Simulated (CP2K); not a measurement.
# HfHCl3O (SMILES Cl[Hf](Cl)(Cl)O): PBE/DZVP-MOLOPT-SR-GTH (core potential), part 2 of 2

CP2K 2026.2. The steps go on from the part before.

### Step 3. The distorted shape

Contents of calc.inp:

```
&GLOBAL
  PROJECT_NAME calc
  RUN_TYPE ENERGY
  PRINT_LEVEL MEDIUM
&END GLOBAL
&FORCE_EVAL
  METHOD QS
  &DFT
    BASIS_SET_FILE_NAME BASIS_MOLOPT
    POTENTIAL_FILE_NAME GTH_POTENTIALS
    CHARGE 0
    MULTIPLICITY 1
    &QS
      METHOD GPW
      EPS_DEFAULT 1.0E-10
    &END QS
    &MGRID
      CUTOFF 400
      REL_CUTOFF 50
      NGRIDS 4
    &END MGRID
    &POISSON
      PERIODIC NONE
      POISSON_SOLVER MULTIPOLE
    &END POISSON
    &SCF
      SCF_GUESS ATOMIC
      EPS_SCF 1.0E-06
      MAX_SCF 40
      &OT ON
        MINIMIZER CG
        PRECONDITIONER FULL_ALL
      &END OT
      &OUTER_SCF
        EPS_SCF 1.0E-06
        MAX_SCF 8
      &END OUTER_SCF
    &END SCF
    &XC
      &XC_FUNCTIONAL PBE
      &END XC_FUNCTIONAL
    &END XC
    &PRINT
      &MOMENTS
        PERIODIC F
        REFERENCE COM
        MAX_MOMENT 1
      &END MOMENTS
      &MO_CUBES
        NLUMO 5
        NHOMO -1
        WRITE_CUBE F
      &END MO_CUBES
      &HIRSHFELD OFF
      &END HIRSHFELD
    &END PRINT
  &END DFT
  &SUBSYS
    &CELL
      ABC [angstrom] 10.4 11.1 10.8
      PERIODIC NONE
    &END CELL
    &COORD
      Cl     1.011720    -0.063626    -2.657942
      Hf    -0.022850    -0.350510    -0.194310
      Cl    -2.262380    -0.999350    -0.349730
      Cl     1.185990    -1.965090     0.985740
      O      0.084060     1.291990     0.717110
      H      0.138420     2.124020     1.177740
    &END COORD
    &TOPOLOGY
      &CENTER_COORDINATES
      &END CENTER_COORDINATES
    &END TOPOLOGY
    &KIND Cl
      BASIS_SET DZVP-MOLOPT-SR-GTH-q7
      POTENTIAL GTH-PBE-q7
    &END KIND
    &KIND Hf
      BASIS_SET DZVP-MOLOPT-SR-GTH-q12
      POTENTIAL GTH-PBE-q12
    &END KIND
    &KIND O
      BASIS_SET DZVP-MOLOPT-SR-GTH-q6
      POTENTIAL GTH-PBE-q6
    &END KIND
    &KIND H
      BASIS_SET DZVP-MOLOPT-SR-GTH-q1
      POTENTIAL GTH-PBE-q1
    &END KIND
  &END SUBSYS
&END FORCE_EVAL
```

Run with:

```
OMP_NUM_THREADS=1 cp2k.psmp -i calc.inp -o calc.out
```

Log:

```text
CP2K| version string:                                       CP2K version 2026.2
 CP2K| Input file name                                                  calc.inp

 GLOBAL| Basis set file name                                        BASIS_MOLOPT
 GLOBAL| Potential file name                                      GTH_POTENTIALS
 GLOBAL| Coordinate file name                                      __STD_INPUT__
 GLOBAL| Method name                                                        CP2K
 GLOBAL| Project name                                                       calc
 GLOBAL| Run type                                                         ENERGY
 GLOBAL| FFT library                                                       FFTW3
 GLOBAL| Diagonalization library                                       ScaLAPACK
 GLOBAL| Global print level                                               MEDIUM
 GLOBAL| Total number of message passing processes                             1
 GLOBAL| Number of threads for this process                                    1
 GLOBAL| CPU model name                     Intel(R) Xeon(R) Processor @ 2.70GHz

 CELL| Volume [angstrom^3]:                                          1246.752000
 CELL| Vector a [angstrom]:      10.400     0.000     0.000   |a| =    10.400000
 CELL| Vector b [angstrom]:       0.000    11.100     0.000   |b| =    11.100000
 CELL| Vector c [angstrom]:       0.000     0.000    10.800   |c| =    10.800000
 CELL| Angle (b,c), alpha [degree]:                                    90.000000
 CELL| Angle (a,c), beta  [degree]:                                    90.000000
 CELL| Angle (a,b), gamma [degree]:                                    90.000000
 CELL| Numerically orthorhombic:                                             YES
 CELL| Periodicity                                                          NONE

 GENERATE|  Preliminary Number of Bonds generated:                             0
 GENERATE|  Achieved consistency in connectivity generation.

 PW_GRID| Information for grid number                                          1
 PW_GRID| Cutoff [a.u.]                                                     25.8
 PW_GRID| spherical cutoff:                                                   NO
 PW_GRID|   Bounds   1              0      49                Points:          50
 PW_GRID|   Bounds   2              0      49                Points:          50
 PW_GRID|   Bounds   3              0      49                Points:          50
 PW_GRID| Volume element (a.u.^3)  0.6731E-01     Volume (a.u.^3)      8413.4996
 PW_GRID| Grid span                                                    HALFSPACE

 DFT| Spin restricted Kohn-Sham (RKS) calculation                            RKS
 DFT| Multiplicity                                                             1
 DFT| Number of spin states                                                    1
 DFT| Charge                                                                   0
 DFT| Self-interaction correction (SIC)                                       NO
 DFT| Cutoffs: density                                              1.000000E-10
 DFT|          gradient                                             1.000000E-10
 DFT|          tau                                                  1.000000E-10
 DFT|          cutoff_smoothing_range                               0.000000E+00
 DFT| XC density smoothing                                                  NONE
 DFT| XC derivatives                                                          PW

 FUNCTIONAL| PBE:

 QS| Method:                                                                 GPW
 QS| Density plane wave grid type                        NON-SPHERICAL FULLSPACE
 QS| Number of grid levels:                                                    4
 QS| Density cutoff [a.u.]:                                                200.0
 QS| Multi grid cutoff [a.u.]: 1) grid level                               200.0
 QS|                           2) grid level                                66.7
 QS|                           3) grid level                                22.2
 QS|                           4) grid level                                 7.4
 QS| Grid level progression factor:                                          3.0
 QS| Relative density cutoff [a.u.]:                                        25.0
 QS| Interaction thresholds: eps_pgf_orb:                                1.0E-05
 QS|                         eps_filter_matrix:                          0.0E+00
 QS|                         eps_core_charge:                            1.0E-12
 QS|                         eps_rho_gspace:                             1.0E-10
 QS|                         eps_rho_rspace:                             1.0E-10
 QS|                         eps_gvg_rspace:                             1.0E-05
 QS|                         eps_ppl:                                    1.0E-02
 QS|                         eps_ppnl:                                   1.0E-07

 ATOMIC KIND INFORMATION

  1. Atomic kind: Cl                                    Number of atoms:       3

     Orbital Basis Set                                     DZVP-MOLOPT-SR-GTH-q7

       Number of orbital shell sets:                                           1
       Number of orbital shells:                                               5
       Number of primitive Cartesian functions:                                4
[... 159 lines left out ...]
  Step     Update method      Time    Convergence         Total energy    Change
[... 3 lines left out ...]
  Decoupling Energy:                                               0.0012542845
[... 3 lines left out ...]
  Decoupling Energy:                                               0.0015328266
[... 3 lines left out ...]
  Decoupling Energy:                                               0.0015753130
[... 3 lines left out ...]
  Decoupling Energy:                                               0.0005054821
[... 3 lines left out ...]
  Decoupling Energy:                                               0.0001612270
[... 3 lines left out ...]
  Decoupling Energy:                                               0.0003031932
[... 3 lines left out ...]
  Decoupling Energy:                                               0.0003930208
[... 3 lines left out ...]
  Decoupling Energy:                                               0.0003901208
[... 3 lines left out ...]
  Decoupling Energy:                                               0.0003382501
[... 3 lines left out ...]
  Decoupling Energy:                                               0.0003464237
[... 3 lines left out ...]
  Decoupling Energy:                                               0.0003936422
[... 3 lines left out ...]
  Decoupling Energy:                                               0.0003764087
[... 3 lines left out ...]
  Decoupling Energy:                                               0.0003631574
[... 3 lines left out ...]
  Decoupling Energy:                                               0.0003675751
[... 3 lines left out ...]
  Decoupling Energy:                                               0.0003748989
[... 3 lines left out ...]
  Decoupling Energy:                                               0.0003738227
[... 3 lines left out ...]
  Decoupling Energy:                                               0.0003689760
[... 3 lines left out ...]
  Decoupling Energy:                                               0.0003674784
[... 3 lines left out ...]
  Decoupling Energy:                                               0.0003689422
[... 3 lines left out ...]
  Decoupling Energy:                                               0.0003706340
[... 3 lines left out ...]
  Decoupling Energy:                                               0.0003713975
[... 3 lines left out ...]
  Decoupling Energy:                                               0.0003696202
[... 3 lines left out ...]
  Decoupling Energy:                                               0.0003687392
[... 3 lines left out ...]
  Decoupling Energy:                                               0.0003700727
[... 3 lines left out ...]
  Decoupling Energy:                                               0.0003707227
[... 3 lines left out ...]
  Decoupling Energy:                                               0.0003699174
[... 3 lines left out ...]
  Decoupling Energy:                                               0.0003692098
[... 3 lines left out ...]
  Decoupling Energy:                                               0.0003693297
[... 3 lines left out ...]
  Decoupling Energy:                                               0.0003695086
[... 3 lines left out ...]
  Decoupling Energy:                                               0.0003695116
[... 3 lines left out ...]
  Decoupling Energy:                                               0.0003695355
[... 3 lines left out ...]
  Decoupling Energy:                                               0.0003695209
     - OT LS       0.45E-01    1.7                     -111.0321015864
  Decoupling Energy:                                               0.0003695283
    33 OT CG       0.45E-01    3.0     0.00000728      -111.0321015895 -4.55E-09
  Decoupling Energy:                                               0.0003695091
     - OT LS       0.65E-01    1.7                     -111.0321015921
  Decoupling Energy:                                               0.0003695006
    34 OT CG       0.65E-01    3.2     0.00000392      -111.0321015923 -2.87E-09
  Decoupling Energy:                                               0.0003695250
     - OT LS       0.82E-01    1.7                     -111.0321015933
  Decoupling Energy:                                               0.0003695315
    35 OT CG       0.82E-01    3.3     0.00000294      -111.0321015934 -1.05E-09
  Decoupling Energy:                                               0.0003695335
     - OT LS       0.45E-01    2.2                     -111.0321015935
  Decoupling Energy:                                               0.0003695326
    36 OT CG       0.45E-01    3.0     0.00000217      -111.0321015937 -3.21E-10
  Decoupling Energy:                                               0.0003695206
     - OT LS       0.67E-01    1.7                     -111.0321015939
  Decoupling Energy:                                               0.0003695146
    37 OT CG       0.67E-01    3.1     0.00000119      -111.0321015940 -2.62E-10
  Decoupling Energy:                                               0.0003695180
     - OT LS       0.86E-01    1.9                     -111.0321015941
  Decoupling Energy:                                               0.0003695189
    38 OT CG       0.86E-01    3.0     0.00000091      -111.0321015941 -9.99E-11

  *** SCF run converged in    38 steps ***

  Electronic density on regular grids:        -39.9999999985        0.0000000015
  Core density on regular grids:               39.9999999965       -0.0000000035
  Total charge density on r-space grids:       -0.0000000020
  Total charge density g-space grids:          -0.0000000020

  Overlap energy of the core charge distribution:               0.00000016826858
  Self energy of the core charge distribution:               -216.61664517182044
  Core Hamiltonian energy:                                     50.80795996523046
  Hartree energy:                                              73.36115582582838
  Exchange-correlation energy:                                -18.58457238156906

  Total energy:                                              -111.03210159406210

  outer SCF iter =    1 RMS gradient =   0.91E-06 energy =       -111.0321015941
  outer SCF loop converged in   1 iterations or   75 steps

 !-----------------------------------------------------------------------------!
                     Mulliken Population Analysis

 #  Atom  Element  Kind  Atomic population                           Net charge
       1     Cl       1          7.381852                             -0.381852
       2     Hf       2         10.799081                              1.200919
       3     Cl       1          7.264082                             -0.264082
       4     Cl       1          7.268555                             -0.268555
       5     O        3          6.458252                             -0.458252
       6     H        4          0.828178                              0.171822
 # Total charge                             40.000000                 -0.000000

 !-----------------------------------------------------------------------------!

 ELECTRIC/MAGNETIC MOMENTS
  Reference Point [Bohr]             10.81302389      9.41688674     11.01647999
  Charges
    Electronic=    -40.00000000    Core=    40.00000000    Total=    -0.00000000
  Dipoles are based on the traditional operator.
  Dipole moment [Debye]
    X= -0.6421084E+00 Y=  0.2058062E+01 Z=  0.3049661E+01  Total=      3.7347491

  Eigenvalues of the occupied subspace spin            1
 ---------------------------------------------
      -2.47751707     -1.39933123     -1.39222681     -1.38945470
      -0.94086262     -0.76123265     -0.75645762     -0.70636327
      -0.51652451     -0.36946875     -0.36525515     -0.35478397
      -0.34823873     -0.33098309     -0.31783912     -0.31594806
      -0.30745554     -0.30579029     -0.26538757     -0.26480534
 Fermi Energy [eV] :   -7.205720

  Using OT eigensolver for additional unoccupied orbitals spin            1
  Lowest Eigenvalues of the unoccupied subspace spin            1
 -----------------------------------------------------
 OT| Eigensolver reached convergence in 123 iterations
      -0.11374329     -0.11278613     -0.08804496     -0.07868556
      -0.07303787

 HOMO - LUMO gap [eV] :    4.110608

 ENERGY| Total FORCE_EVAL ( QS ) energy [hartree]           -111.032101594062098

 MEMORY| Estimated peak process memory [MiB]                                 952

 -------------------------------------------------------------------------------
 ----                             MULTIGRID INFO                            ----
 -------------------------------------------------------------------------------
 count for grid        1:          25366          cutoff [a.u.]          200.00
 count for grid        2:          12852          cutoff [a.u.]           66.67
 count for grid        3:           7057          cutoff [a.u.]           22.22
 count for grid        4:           2210          cutoff [a.u.]            7.41
 total gridlevel count  :          47485

 -------------------------------------------------------------------------------
 -                                                                             -
 -                                T I M I N G                                  -
 -                                                                             -
 -------------------------------------------------------------------------------
 SUBROUTINE                       CALLS  ASD         SELF TIME        TOTAL TIME
                                MAXIMUM       AVERAGE  MAXIMUM  AVERAGE  MAXIMUM
 CP2K                                 1  1.0    0.071    0.071  209.521  209.521
 qs_energies                          1  2.0    0.000    0.000  208.545  208.545
 scf_env_do_scf                       1  3.0    0.000    0.000  207.098  207.098
 scf_env_do_scf_inner_loop           75  4.0    0.011    0.011  204.317  204.317
 qs_ks_update_qs_env                 76  5.0    0.002    0.002  167.399  167.399
 rebuild_ks_matrix                   75  6.0    0.001    0.001  167.387  167.387
 qs_ks_build_kohn_sham_matrix        75  7.0    0.024    0.024  167.387  167.387
 qs_vxc_create                       75  8.0    0.005    0.005  129.665  129.665
 fft_wrap_pw1pw2                    948 10.1    0.046    0.046  118.535  118.535
 fft_wrap_pw1pw2_200                606 11.7    7.074    7.074  115.117  115.117
 xc_rho_set_and_dset_create          75 10.0    1.583    1.583   90.026   90.026
 xc_vxc_pw_create                    38  9.0    1.077    1.077   86.145   86.145
 xc_pw_derive                       339 11.0    0.012    0.012   75.487   75.487
 fft3d_s                            949 12.1   56.420   56.420   56.437   56.437
 xc_exc_calc                         37  9.0    0.300    0.300   43.516   43.516
 -------------------------------------------------------------------------------

 -------------------------------------------------------------------------------
```

Run time: 3.5 min. Hardware: 1 thread of Intel Xeon at 2.70GHz, shared host; peak memory 0.96 GiB.

### Step 4. Outcome

The summary covers parts 1 to 2.

Level: PBE/DZVP-MOLOPT-SR-GTH (core potential).

| quantity | value |
| --- | --- |
| first shape: total energy | -111.05538 Eh |
| first shape: dipole moment | 2.68 D |
| first shape: HOMO energy | -7.91 eV |
| first shape: LUMO energy | -2.53 eV |
| first shape: HOMO–LUMO gap | 5.38 eV |
| distorted shape: total energy | -111.03210 Eh |
| distorted shape: dipole moment | 3.73 D |
| distorted shape: HOMO energy | -7.21 eV |
| distorted shape: LUMO energy | -3.10 eV |
| distorted shape: HOMO–LUMO gap | 4.11 eV |
| energy change with the Cl1–Hf2 bond stretched from 2.337 to 2.687 Å | 0.633 eV |

**Reading.** With the Cl1–Hf2 bond stretched from 2.337 to 2.687 Å the energy rises by 0.63 eV (61.1 kJ/mol). The first shape isn't relaxed at this level, so the change isn't measured from a minimum.
